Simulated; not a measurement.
This script for a test of scalar relativity of BSe with the Python package of the program (0.2.0) holds a mistake.

`x2c.py`:
```python
"""Scalar relativity in BSe."""

import warnings

import dft as az
import numpy as np


def main() -> None:
    warnings.simplefilter("ignore", az.DeckWarning)

    geometry_ang = [
        ("B", (0.0, 0.0, 0.0)),
        ("Se", (0.0, 0.0, 1.93)),
    ]
    mol = az.Crystal.molecule()
    for symbol, xyz in geometry_ang:
        mol = mol.atom(symbol, xyz)

    calc = (
        mol.calculation()
        .functional("pbe0")
        .spin("collinear", total=1)
        .basis(500)
        .forces()
    )
    # a set contracted for a scalar-relativistic Hamiltonian goes with the relativistic run
    sets = {"none": "cc-pVTZ", "scalar": "cc-pVTZ-DK"}
    found = {kind: calc.basis(gaussian=basis).pseudopotentials(relativity=kind).run(threads=1, backend="cpu").report for kind, basis in sets.items()}
    for kind, each in found.items():
        dipole = 4.803205 * np.linalg.norm(each["charge_distribution"]["dipole_moment_e_ang"])
        print(f"{kind:7s} E = {each['free_energy_ev']:.4f} eV  dipole {dipole:.3f} D  largest force component {np.abs(each['forces_ev_ang']).max():.4f} eV/A")
    print(f"relativity lowers the total energy by {found['none']['free_energy_ev'] - found['scalar']['free_energy_ev']:.3f} eV")


if __name__ == "__main__":
    main()
```

```console
$ python x2c.py
Traceback (most recent call last):
  File "x2c.py", line 37, in <module>
    main()
    ~~~~^^
  File "x2c.py", line 29, in main
    found = {kind: calc.basis(gaussian=basis).pseudopotentials(relativity=kind).run(threads=1, backend="cpu").report for kind, basis in sets.items()}
                   ~~~~~~~~~~~~~~~~~~~~~~~~~~~~~~~~~~~~~~~~~~~~~~~~~~~~~~~~~~~~~~~~^^^^^^^^^^^^^^^^^^^^^^^^^^
  ...
dft.RefusalError: invalid value for `basis.gaussian`: such a run doesn't read basis.ecutwfc; remove what it names
```
(Library frames cut from the traceback.)

What is wrong, and how is it mended?

The fault: a plane-wave cutoff beside a Gaussian basis. The correction:

```diff
--- before
+++ after
@@ -23,3 +23,2 @@
         .spin("collinear", total=1)
-        .basis(500)
         .forces()
```

The mended script runs so:

```console
$ python x2c.py
none    E = -66015.8452 eV  dipole 0.969 D  largest force component 4.1595 eV/A
scalar  E = -66786.1141 eV  dipole 0.908 D  largest force component 4.1841 eV/A
relativity lowers the total energy by 770.269 eV
```

Total energies depend on the basis set; only differences at equal settings carry meaning. The geometry is a force-field or estimated start, not a minimum of this method. The basis set changes with the Hamiltonian (a set recontracted for scalar relativity), and most of the change in the total lies in the cores. The run takes the species as open-shell (spin multiplicity 2), which needn't be its ground state. The spin state was assumed, and another may lie lower. Timing: 5.7 s on 1 thread of Arm Neoverse V2 (shared host), peak memory 0.2 GiB.
